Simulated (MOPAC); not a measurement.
# C7H14 (cycloheptane): MNDOD, part 2 of 2

MOPAC 23.2.5. The steps go on from the part before.

## Step 3: The doublet cation: a structure relaxation at MNDOD

c7h14.mop

```
CHARGE=1 DOUBLET CYCLES=300 DISP UHF GNORM=0.05 MNDOD AUX(PRECISION=6) THREADS=1


C 1.374985 1 0.759959 1 0.430285 1
C 1.603915 1 -0.597959 1 -0.255003 1
C 0.500830 1 -1.656760 1 -0.097142 1
C -0.924643 1 -1.249525 1 -0.507017 1
C -1.604458 1 -0.193382 1 0.379842 1
C -1.201137 1 1.279546 1 0.189983 1
C 0.255291 1 1.632533 1 -0.160507 1
H 1.210284 1 0.612085 1 1.521605 1
H 2.327459 1 1.337007 1 0.351137 1
H 2.546119 1 -1.031130 1 0.157701 1
H 1.802553 1 -0.435152 1 -1.339724 1
H 0.792065 1 -2.539442 1 -0.715032 1
H 0.491820 1 -2.022005 1 0.956002 1
H -0.934797 1 -0.920759 1 -1.570881 1
H -1.555316 1 -2.170241 1 -0.476538 1
H -2.704428 1 -0.259598 1 0.200661 1
H -1.467188 1 -0.470484 1 1.451058 1
H -1.847296 1 1.719829 1 -0.606334 1
H -1.476478 1 1.819094 1 1.127317 1
H 0.362226 1 1.663758 1 -1.269910 1
H 0.430897 1 2.681645 1 0.178517 1
```

Launch:

```bash
$ mopac c7h14.mop
```

c7h14.out:

```text
MOPAC v23.2.5
MNDOD CALCULATION RESULTS

 *  MNDOD      - The MNDOD Hamiltonian to be used
 *  DOUBLET    - SPIN STATE DEFINED AS A DOUBLET
 *  UHF        - UNRESTRICTED HARTREE-FOCK CALCULATION
 *
 *
 *
 *                 CHARGE ON SYSTEM = +1
 *
 *
 *
 *  THREADS=1  - MULTI-THREADING NOT USED
 *  CYCLES=    - DO A MAXIMUM OF 300 STEPS
 *  GNORM      - EXIT WHEN GRADIENT NORM DROPS BELOW 0.050
 *  AUX        - OUTPUT AUXILIARY INFORMATION
 *  DISP       - PRINT DISPERSION AND HYDROGEN BOND ENERGIES
CHARGE=1 DOUBLET CYCLES=300 DISP UHF GNORM=0.05 MNDOD AUX(PRECISION=6) THREADS=1

   ATOM   CHEMICAL          X               Y               Z
  NUMBER   SYMBOL      (ANGSTROMS)     (ANGSTROMS)     (ANGSTROMS)

     1       C          1.37498500  *   0.75995900  *   0.43028500  *
     2       C          1.60391500  *  -0.59795900  *  -0.25500300  *
     3       C          0.50083000  *  -1.65676000  *  -0.09714200  *
     4       C         -0.92464300  *  -1.24952500  *  -0.50701700  *
     5       C         -1.60445800  *  -0.19338200  *   0.37984200  *
     6       C         -1.20113700  *   1.27954600  *   0.18998300  *
     7       C          0.25529100  *   1.63253300  *  -0.16050700  *
     8       H          1.21028400  *   0.61208500  *   1.52160500  *
     9       H          2.32745900  *   1.33700700  *   0.35113700  *
    10       H          2.54611900  *  -1.03113000  *   0.15770100  *
    11       H          1.80255300  *  -0.43515200  *  -1.33972400  *
    12       H          0.79206500  *  -2.53944200  *  -0.71503200  *
    13       H          0.49182000  *  -2.02200500  *   0.95600200  *
    14       H         -0.93479700  *  -0.92075900  *  -1.57088100  *
    15       H         -1.55531600  *  -2.17024100  *  -0.47653800  *
    16       H         -2.70442800  *  -0.25959800  *   0.20066100  *
    17       H         -1.46718800  *  -0.47048400  *   1.45105800  *
    18       H         -1.84729600  *   1.71982900  *  -0.60633400  *
    19       H         -1.47647800  *   1.81909400  *   1.12731700  *
    20       H          0.36222600  *   1.66375800  *  -1.26991000  *
    21       H          0.43089700  *   2.68164500  *   0.17851700  *

          CARTESIAN COORDINATES

    NO.       ATOM           X           Y           Z

     1         C          1.3750      0.7600      0.4303
     2         C          1.6039     -0.5980     -0.2550
     3         C          0.5008     -1.6568     -0.0971
     4         C         -0.9246     -1.2495     -0.5070
     5         C         -1.6045     -0.1934      0.3798
     6         C         -1.2011      1.2795      0.1900
     7         C          0.2553      1.6325     -0.1605
     8         H          1.2103      0.6121      1.5216
     9         H          2.3275      1.3370      0.3511
    10         H          2.5461     -1.0311      0.1577
    11         H          1.8026     -0.4352     -1.3397
    12         H          0.7921     -2.5394     -0.7150
    13         H          0.4918     -2.0220      0.9560
    14         H         -0.9348     -0.9208     -1.5709
    15         H         -1.5553     -2.1702     -0.4765
    16         H         -2.7044     -0.2596      0.2007
    17         H         -1.4672     -0.4705      1.4511
    18         H         -1.8473      1.7198     -0.6063
    19         H         -1.4765      1.8191      1.1273
    20         H          0.3622      1.6638     -1.2699
    21         H          0.4309      2.6816      0.1785

           Empirical Formula: C7 H14  =    21 atoms

      MOLECULAR POINT GROUP   :   C2

 DOUBLET STATE CALCULATION

          UHF CALCULATION, NO. OF ALPHA ELECTRONS =   21
                           NO. OF BETA  ELECTRONS =   20

          Geometry optimization using EF

          DIAGONAL MATRIX USED AS START HESSIAN

 CYCLE:     1 TIME:   0.031 TIME LEFT:  2.00D  GRAD.:   118.719 HEAT:  232.3391
 CYCLE:     2 TIME:   0.008 TIME LEFT:  2.00D  GRAD.:    87.570 HEAT:  228.5689
 CYCLE:     3 TIME:   0.008 TIME LEFT:  2.00D  GRAD.:   115.482 HEAT:  226.7724
 CYCLE:     4 TIME:   0.000 TIME LEFT:  2.00D  GRAD.:    69.905 HEAT:  222.2223
 CYCLE:     5 TIME:   0.008 TIME LEFT:  2.00D  GRAD.:    53.671 HEAT:  220.7832
 CYCLE:     6 TIME:   0.000 TIME LEFT:  2.00D  GRAD.:    42.100 HEAT:  220.0078
 CYCLE:     7 TIME:   0.008 TIME LEFT:  2.00D  GRAD.:    48.269 HEAT:  219.8370
 CYCLE:     8 TIME:   0.000 TIME LEFT:  2.00D  GRAD.:    37.210 HEAT:  219.4865
 CYCLE:     9 TIME:   0.008 TIME LEFT:  2.00D  GRAD.:    15.703 HEAT:  219.1071
 CYCLE:    10 TIME:   0.000 TIME LEFT:  2.00D  GRAD.:    12.971 HEAT:  219.0112
 CYCLE:    11 TIME:   0.008 TIME LEFT:  2.00D  GRAD.:    11.625 HEAT:  218.9443
 CYCLE:    12 TIME:   0.000 TIME LEFT:  2.00D  GRAD.:    16.202 HEAT:  218.9055
 CYCLE:    13 TIME:   0.000 TIME LEFT:  2.00D  GRAD.:    12.623 HEAT:  218.8440
 CYCLE:    14 TIME:   0.008 TIME LEFT:  2.00D  GRAD.:    14.666 HEAT:  218.8325
 CYCLE:    15 TIME:   0.000 TIME LEFT:  2.00D  GRAD.:    12.021 HEAT:  218.8100
 CYCLE:    16 TIME:   0.000 TIME LEFT:  2.00D  GRAD.:    10.974 HEAT:  218.7867
 CYCLE:    17 TIME:   0.008 TIME LEFT:  2.00D  GRAD.:    10.907 HEAT:  218.7778
 CYCLE:    18 TIME:   0.000 TIME LEFT:  2.00D  GRAD.:    12.397 HEAT:  218.7748
 CYCLE:    19 TIME:   0.000 TIME LEFT:  2.00D  GRAD.:     6.189 HEAT:  218.7385
 CYCLE:    20 TIME:   0.008 TIME LEFT:  2.00D  GRAD.:     7.677 HEAT:  218.7356
 CYCLE:    21 TIME:   0.000 TIME LEFT:  2.00D  GRAD.:     4.635 HEAT:  218.7225
 CYCLE:    22 TIME:   0.000 TIME LEFT:  2.00D  GRAD.:     6.021 HEAT:  218.7209
 CYCLE:    23 TIME:   0.008 TIME LEFT:  2.00D  GRAD.:     2.106 HEAT:  218.7076
 CYCLE:    24 TIME:   0.000 TIME LEFT:  2.00D  GRAD.:     4.134 HEAT:  218.7075
 CYCLE:    25 TIME:   0.000 TIME LEFT:  2.00D  GRAD.:     1.782 HEAT:  218.7000
 CYCLE:    26 TIME:   0.008 TIME LEFT:  2.00D  GRAD.:     2.437 HEAT:  218.6984
 CYCLE:    27 TIME:   0.000 TIME LEFT:  2.00D  GRAD.:     1.358 HEAT:  218.6950
 CYCLE:    28 TIME:   0.000 TIME LEFT:  2.00D  GRAD.:     1.803 HEAT:  218.6919
 CYCLE:    29 TIME:   0.008 TIME LEFT:  2.00D  GRAD.:     2.218 HEAT:  218.6886
 CYCLE:    30 TIME:   0.000 TIME LEFT:  2.00D  GRAD.:     1.683 HEAT:  218.6842
 CYCLE:    31 TIME:   0.000 TIME LEFT:  2.00D  GRAD.:     1.264 HEAT:  218.6812
 CYCLE:    32 TIME:   0.008 TIME LEFT:  2.00D  GRAD.:     0.949 HEAT:  218.6799
 CYCLE:    33 TIME:   0.000 TIME LEFT:  2.00D  GRAD.:     0.943 HEAT:  218.6785
 CYCLE:    34 TIME:   0.000 TIME LEFT:  2.00D  GRAD.:     0.603 HEAT:  218.6776
 CYCLE:    35 TIME:   0.000 TIME LEFT:  2.00D  GRAD.:     0.550 HEAT:  218.6772
 CYCLE:    36 TIME:   0.008 TIME LEFT:  2.00D  GRAD.:     0.466 HEAT:  218.6768
 CYCLE:    37 TIME:   0.000 TIME LEFT:  2.00D  GRAD.:     0.447 HEAT:  218.6765
 CYCLE:    38 TIME:   0.000 TIME LEFT:  2.00D  GRAD.:     0.434 HEAT:  218.6763
 CYCLE:    39 TIME:   0.008 TIME LEFT:  2.00D  GRAD.:     0.350 HEAT:  218.6762
 CYCLE:    40 TIME:   0.000 TIME LEFT:  2.00D  GRAD.:     0.290 HEAT:  218.6760
 CYCLE:    41 TIME:   0.000 TIME LEFT:  2.00D  GRAD.:     0.224 HEAT:  218.6758
 CYCLE:    42 TIME:   0.008 TIME LEFT:  2.00D  GRAD.:     0.199 HEAT:  218.6757
 CYCLE:    43 TIME:   0.000 TIME LEFT:  2.00D  GRAD.:     0.339 HEAT:  218.6755
 CYCLE:    44 TIME:   0.000 TIME LEFT:  2.00D  GRAD.:     0.276 HEAT:  218.6754
 CYCLE:    45 TIME:   0.008 TIME LEFT:  2.00D  GRAD.:     0.179 HEAT:  218.6753
 CYCLE:    46 TIME:   0.000 TIME LEFT:  2.00D  GRAD.:     0.212 HEAT:  218.6752
 CYCLE:    47 TIME:   0.000 TIME LEFT:  2.00D  GRAD.:     0.193 HEAT:  218.6751
 CYCLE:    48 TIME:   0.000 TIME LEFT:  2.00D  GRAD.:     0.184 HEAT:  218.6749
 CYCLE:    49 TIME:   0.008 TIME LEFT:  2.00D  GRAD.:     0.152 HEAT:  218.6748
 CYCLE:    50 TIME:   0.000 TIME LEFT:  2.00D  GRAD.:     1.703 HEAT:  218.6763
 CYCLE:    51 TIME:   0.000 TIME LEFT:  2.00D  GRAD.:     0.254 HEAT:  218.6747
 CYCLE:    52 TIME:   0.008 TIME LEFT:  2.00D  GRAD.:     0.177 HEAT:  218.6746
 CYCLE:    53 TIME:   0.000 TIME LEFT:  2.00D  GRAD.:     0.282 HEAT:  218.6745
 CYCLE:    54 TIME:   0.000 TIME LEFT:  2.00D  GRAD.:     0.415 HEAT:  218.6745
 CYCLE:    55 TIME:   0.008 TIME LEFT:  2.00D  GRAD.:     0.209 HEAT:  218.6743
 CYCLE:    56 TIME:   0.000 TIME LEFT:  2.00D  GRAD.:     0.252 HEAT:  218.6742
 CYCLE:    57 TIME:   0.000 TIME LEFT:  2.00D  GRAD.:     0.129 HEAT:  218.6741
 CYCLE:    58 TIME:   0.000 TIME LEFT:  2.00D  GRAD.:     0.117 HEAT:  218.6740
 CYCLE:    59 TIME:   0.008 TIME LEFT:  2.00D  GRAD.:     0.102 HEAT:  218.6740
 CYCLE:    60 TIME:   0.000 TIME LEFT:  2.00D  GRAD.:     0.253 HEAT:  218.6739
 CYCLE:    61 TIME:   0.000 TIME LEFT:  2.00D  GRAD.:     0.282 HEAT:  218.6740
 CYCLE:    62 TIME:   0.008 TIME LEFT:  2.00D  GRAD.:     0.172 HEAT:  218.6738
 CYCLE:    63 TIME:   0.000 TIME LEFT:  2.00D  GRAD.:     0.190 HEAT:  218.6737
 CYCLE:    64 TIME:   0.000 TIME LEFT:  2.00D  GRAD.:     0.104 HEAT:  218.6736
 CYCLE:    65 TIME:   0.008 TIME LEFT:  2.00D  GRAD.:     0.239 HEAT:  218.6737
 CYCLE:    66 TIME:   0.000 TIME LEFT:  2.00D  GRAD.:     0.133 HEAT:  218.6736
 CYCLE:    67 TIME:   0.000 TIME LEFT:  2.00D  GRAD.:     0.107 HEAT:  218.6736
 CYCLE:    68 TIME:   0.008 TIME LEFT:  2.00D  GRAD.:     0.499 HEAT:  218.6736
 CYCLE:    69 TIME:   0.000 TIME LEFT:  2.00D  GRAD.:     0.218 HEAT:  218.6735
 CYCLE:    70 TIME:   0.000 TIME LEFT:  2.00D  GRAD.:     0.108 HEAT:  218.6734
 CYCLE:    71 TIME:   0.008 TIME LEFT:  2.00D  GRAD.:     0.093 HEAT:  218.6734
 CYCLE:    72 TIME:   0.000 TIME LEFT:  2.00D  GRAD.:     0.130 HEAT:  218.6733
 CYCLE:    73 TIME:   0.000 TIME LEFT:  2.00D  GRAD.:     0.127 HEAT:  218.6733
 CYCLE:    74 TIME:   0.000 TIME LEFT:  2.00D  GRAD.:     0.088 HEAT:  218.6732
 CYCLE:    75 TIME:   0.008 TIME LEFT:  2.00D  GRAD.:     0.069 HEAT:  218.6732
 CYCLE:    76 TIME:   0.000 TIME LEFT:  2.00D  GRAD.:     0.085 HEAT:  218.6732
 CYCLE:    77 TIME:   0.000 TIME LEFT:  2.00D  GRAD.:     0.051 HEAT:  218.6732
 CYCLE:    78 TIME:   0.008 TIME LEFT:  2.00D  GRAD.:     0.529 HEAT:  218.6733
 CYCLE:    79 TIME:   0.000 TIME LEFT:  2.00D  GRAD.:     0.088 HEAT:  218.6731
 CYCLE:    80 TIME:   0.000 TIME LEFT:  2.00D  GRAD.:     0.035 HEAT:  218.6731

     GRADIENT =  0.03531 IS LESS THAN CUTOFF =  0.05000

 -------------------------------------------------------------------------------
 CHARGE=1 DOUBLET CYCLES=300 DISP UHF GNORM=0.05 MNDOD AUX(PRECISION=6) THREADS=1

     GEOMETRY OPTIMISED USING EIGENVECTOR FOLLOWING (EF).
     SCF FIELD WAS ACHIEVED

                              MNDOD CALCULATION

          FINAL HEAT OF FORMATION =        218.67312 KCAL/MOL =     914.92835 KJ/MOL

          TOTAL ENERGY            =     -25003.02503 KCAL/MOL = ELECTRONIC ENERGY + CORE-CORE REPULSION
          ENERGY OF ATOMS         =      25221.69816 KCAL/MOL
                              SUM =        218.67312 KCAL/MOL
          DISPERSION ENERGY       =          0.00000 KCAL/MOL
                              SUM =        218.67312 KCAL/MOL = FINAL HEAT OF FORMATION

          TOTAL ENERGY            =      -1084.21252 EV
          ELECTRONIC ENERGY       =      -5416.81550 EV
          CORE-CORE REPULSION     =       4332.60298 EV
          COSMO AREA              =        152.42 SQUARE ANGSTROMS
          COSMO VOLUME            =        154.50 CUBIC ANGSTROMS

          GRADIENT NORM           =          0.03531          =       0.00771 PER ATOM
          IONIZATION POTENTIAL    =         16.161199 EV
          ALPHA SOMO LUMO (EV)    =        -16.161 -5.523
          BETA  SOMO LUMO (EV)    =        -16.193 -8.890
          NO. OF ALPHA ELECTRONS  =         21
          NO. OF BETA  ELECTRONS  =         20
          MOLECULAR WEIGHT        =         98.1876         POINT GROUP:  C1

          MOLECULAR DIMENSIONS (Angstroms)

            Atom       Atom       Distance
            H    21    H    12     5.40357
            H    16    H    10     5.20481
            H    20    H    17     3.06580

          SCF CALCULATIONS        =         88

          WALL-CLOCK TIME         =      0.250 SECONDS
          COMPUTATION TIME        =      0.247 SECONDS

   ATOM   CHEMICAL          X               Y               Z
  NUMBER   SYMBOL      (ANGSTROMS)     (ANGSTROMS)     (ANGSTROMS)

     1       C          1.36300181  *   0.91537362  *   0.50343275  *
     2       C          1.63717358  *  -0.75649999  *  -0.32659321  *
     3       C          0.48808829  *  -1.68828513  *  -0.09318165  *
     4       C         -0.92729500  *  -1.24628195  *  -0.51608690  *
     5       C         -1.59041403  *  -0.19418474  *   0.38991446  *
     6       C         -1.21777610  *   1.28456467  *   0.18071602  *
     7       C          0.23950820  *   1.65914778  *  -0.14993303  *
     8       H          1.22478905  *   0.54723576  *   1.53278860  *
     9       H          2.37555893  *   1.30281641  *   0.29422578  *
    10       H          2.57112000  *  -1.00379053  *   0.20672073  *
    11       H          1.78891868  *  -0.37436494  *  -1.34969557  *
    12       H          0.76317261  *  -2.59125117  *  -0.71151936  *
    13       H          0.47982463  *  -2.04414134  *   0.96280129  *
    14       H         -0.91748546  *  -0.90377074  *  -1.57479019  *
    15       H         -1.56705388  *  -2.15968507  *  -0.50096366  *
    16       H         -2.69302933  *  -0.27279858  *   0.23732446  *
    17       H         -1.42220994  *  -0.46517374  *   1.45785266  *
    18       H         -1.84805561  *   1.69921583  *  -0.64028126  *
    19       H         -1.51852555  *   1.83628452  *   1.10208510  *
    20       H          0.38119551  *   1.68973023  *  -1.25664373  *
    21       H          0.40283840  *   2.72629476  *   0.17865318  *

                             CARTESIAN COORDINATES

   1    C        1.363001811     0.915373616     0.503432753
   2    C        1.637173580    -0.756499991    -0.326593209
   3    C        0.488088287    -1.688285125    -0.093181652
   4    C       -0.927294996    -1.246281954    -0.516086899
   5    C       -1.590414026    -0.194184735     0.389914462
   6    C       -1.217776105     1.284564670     0.180716015
   7    C        0.239508204     1.659147777    -0.149933028
   8    H        1.224789047     0.547235756     1.532788596
   9    H        2.375558933     1.302816408     0.294225783
  10    H        2.571119995    -1.003790529     0.206720734
  11    H        1.788918681    -0.374364936    -1.349695568
  12    H        0.763172612    -2.591251169    -0.711519361
  13    H        0.479824626    -2.044141339     0.962801294
  14    H       -0.917485456    -0.903770738    -1.574790190
  15    H       -1.567053882    -2.159685072    -0.500963656
  16    H       -2.693029329    -0.272798583     0.237324463
  17    H       -1.422209943    -0.465173741     1.457852658
  18    H       -1.848055607     1.699215835    -0.640281256
  19    H       -1.518525549     1.836284522     1.102085097
  20    H        0.381195514     1.689730232    -1.256643734
  21    H        0.402838396     2.726294763     0.178653182

           Empirical Formula: C7 H14  =    21 atoms

      MOLECULAR POINT GROUP   :   C1

          ALPHA EIGENVALUES
 -45.62513 -40.69630 -39.43911 -32.38065 -31.24565 -26.83767 -25.17685 -21.35811
 -21.34883 -20.51515 -20.01949 -19.55836 -19.41990 -18.74973 -18.32253 -17.89063
 -17.37416 -16.91478 -16.43934 -16.32898 -16.16120  -5.52312  -2.17256  -2.07082
  -1.73576  -1.64585  -1.47047  -1.34620  -1.09606  -0.98706  -0.74496  -0.65129
  -0.37387  -0.19548   0.08951   0.28727   0.40381   0.65137   0.74365   1.36697
   1.63128   1.73552

           BETA EIGENVALUES
 -45.33367 -40.50675 -39.02171 -32.04619 -30.90349 -26.50246 -25.09877 -21.19601
 -21.17546 -20.22104 -19.81786 -19.33799 -19.27601 -18.58297 -18.07787 -17.81177
 -17.33078 -16.50297 -16.37537 -16.19254  -8.88999  -4.17431  -1.98822  -1.91420
  -1.55363  -1.48517  -1.27182  -1.17270  -0.96881  -0.81726  -0.64839  -0.60230
  -0.34526  -0.16892   0.12414   0.30318   0.42137   0.67510   0.76114   1.37093
   1.63354   1.73751

              NET ATOMIC CHARGES AND DIPOLE CONTRIBUTIONS

  ATOM NO.   TYPE          CHARGE      No. of ELECS.   s-Pop       p-Pop
    1          C           0.150361        3.8496     1.29814     2.55150
    2          C           0.147947        3.8521     1.29897     2.55308
    3          C          -0.074449        4.0744     1.22455     2.84990
    4          C          -0.016358        4.0164     1.22095     2.79541
    5          C          -0.030502        4.0305     1.22102     2.80948
    6          C          -0.021391        4.0214     1.22089     2.80050
    7          C          -0.072734        4.0727     1.22394     2.84879
    8          H           0.091409        0.9086     0.90859
    9          H           0.085913        0.9141     0.91409
   10          H           0.086949        0.9131     0.91305
   11          H           0.087973        0.9120     0.91203
   12          H           0.100451        0.8995     0.89955
   13          H           0.063079        0.9369     0.93692
   14          H           0.028249        0.9718     0.97175
   15          H           0.053325        0.9467     0.94667
   16          H           0.052700        0.9473     0.94730
   17          H           0.019109        0.9809     0.98089
   18          H           0.046302        0.9537     0.95370
   19          H           0.038300        0.9617     0.96170
   20          H           0.063320        0.9367     0.93668
   21          H           0.100048        0.9000     0.89995
 DIPOLE           X         Y         Z       TOTAL
 POINT-CHG.     4.466     0.241     0.067     4.473
 HYBRID         0.476     0.021     0.009     0.477
 SUM            4.943     0.262     0.075     4.950

          ATOMIC ORBITAL ELECTRON POPULATIONS

     Atom    s        px        py        pz
    1  C   1.29814   0.98733   0.67963   0.88454
    2  C   1.29897   0.96573   0.69727   0.89008
    3  C   1.22455   0.93914   0.92018   0.99058
    4  C   1.22095   0.88325   0.96854   0.94361
    5  C   1.22102   0.97552   0.90033   0.93363
    6  C   1.22089   0.87655   0.94980   0.97414
    7  C   1.22394   0.94188   0.94181   0.96510
    8  H   0.90859
    9  H   0.91409
   10  H   0.91305
   11  H   0.91203
   12  H   0.89955
   13  H   0.93692
   14  H   0.97175
   15  H   0.94667
   16  H   0.94730
   17  H   0.98089
   18  H   0.95370
   19  H   0.96170
   20  H   0.93668
   21  H   0.89995

                    (SZ)    =    0.500000
                    (S**2)  =    0.754779

          ATOMIC ORBITAL SPIN POPULATIONS

    Atom   Total    s     px     py     pz
         Atomic
    1  C  0.4355  0.015  0.015  0.289  0.117
    2  C  0.4348  0.015  0.045  0.272  0.103
    3  C -0.0073 -0.002 -0.012  0.010 -0.003
    4  C  0.0098  0.001  0.006  0.002  0.001
    5  C  0.0023  0.000  0.002 -0.000  0.000
    6  C  0.0019  0.000  0.001  0.000  0.000
    7  C -0.0102 -0.003 -0.008  0.009 -0.008
    8  H  0.0008  0.001
    9  H  0.0002  0.000
   10  H -0.0015 -0.002
   11  H  0.0022  0.002
   12  H  0.0585  0.059
   13  H  0.0032  0.003
   14  H -0.0005 -0.001
   15  H -0.0014 -0.001
   16  H  0.0016  0.002
   17  H -0.0001 -0.000
   18  H -0.0007 -0.001
   19  H -0.0001 -0.000
   20  H  0.0138  0.014
   21  H  0.0573  0.057

 *                    *
 * JOB ENDED NORMALLY *
 *                    *

 TOTAL JOB TIME:             0.25 SECONDS

 == MOPAC DONE ==
```

Wall time 0.28 s (1 thread of Intel Xeon 6975P-C (Granite Rapids), shared host).

Steps, from the record of the run:

```csv
step,energy from the first frame kept (eV),largest force (eV/Å)
0,0.0000,2.1588
4,-0.5011,0.9818
8,-0.5738,0.2494
12,-0.5852,0.2323
16,-0.5881,0.2078
20,-0.5905,0.0861
24,-0.5914,0.0299
28,-0.5919,0.0468
32,-0.5924,0.0208
36,-0.5925,0.0076
40,-0.5925,0.0037
44,-0.5925,0.0032
48,-0.5925,0.0029
52,-0.5926,0.0047
56,-0.5926,0.0021
60,-0.5926,0.0045
64,-0.5926,0.0039
68,-0.5926,0.0038
72,-0.5926,0.0019
76,-0.5926,0.0008
79,-0.5926,0.0005
```

After the run. Some bond lengths: C2–C3 1.498 Å, C3–C4 1.542 Å, C4–C5 1.539 Å, C5–C6 1.539 Å, C1–C7 1.497 Å, C6–C7 1.541 Å, C1–H8 1.102 Å, C1–H9 1.104 Å, C2–H10 1.104 Å, C2–H11 1.103 Å, C3–H12 1.128 Å, C3–H13 1.114 Å, C4–H14 1.113 Å, C4–H15 1.115 Å, C5–H16 1.116 Å, C5–H17 1.115 Å. Some angles: C2–C3–C4 118.9°, C3–C4–C5 115.5°, C4–C5–C6 118.2°, C5–C6–C7 119.5°, C1–C7–C6 119.7°, C2–C3–H12 103.0°, C2–C3–H13 110.6°, C4–C3–H12 107.6°, C4–C3–H13 110.2°, C3–C2–H10 115.8°. A long bond or contact: C1–C2 1.887 Å.

## Step 4: Outcome

What follows sums up all 2 parts.

Level: MNDOD.

```
                                                               quantity           value
                                  run 1, MNDOD: total energy at the end    -40.24609 Eh
                                            run 1, MNDOD: dipole moment          0.01 D
                                              run 1, MNDOD: HOMO energy       -11.82 eV
                                              run 1, MNDOD: LUMO energy         3.19 eV
                                            run 1, MNDOD: HOMO–LUMO gap        15.01 eV
                                        run 1, MNDOD: heat of formation  -33.6 kcal/mol
                                doublet cation: total energy at the end    -39.84408 Eh
                             doublet cation: HOMO energy (over α and β)       -16.16 eV
                             doublet cation: LUMO energy (over α and β)        -8.89 eV
                                      doublet cation: heat of formation  218.7 kcal/mol
                                                   doublet cation: ⟨S²⟩           0.755
adiabatic ionisation energy (to the doublet cation, no zero-point term)       10.940 eV
```

The adiabatic ionisation energy (to the doublet cation, no zero-point term) is 10.94 eV (1056 kJ/mol). The optimisation (run 1, MNDOD) took 51 steps and changed the energy by -0.425 eV. The measured heat of formation at 298 K is -28.2 kcal/mol (CRC Handbook of Chemistry and Physics); the method is off by -5.4 kcal/mol. The optimisation (doublet cation) took 79 steps and changed the energy by -0.593 eV.
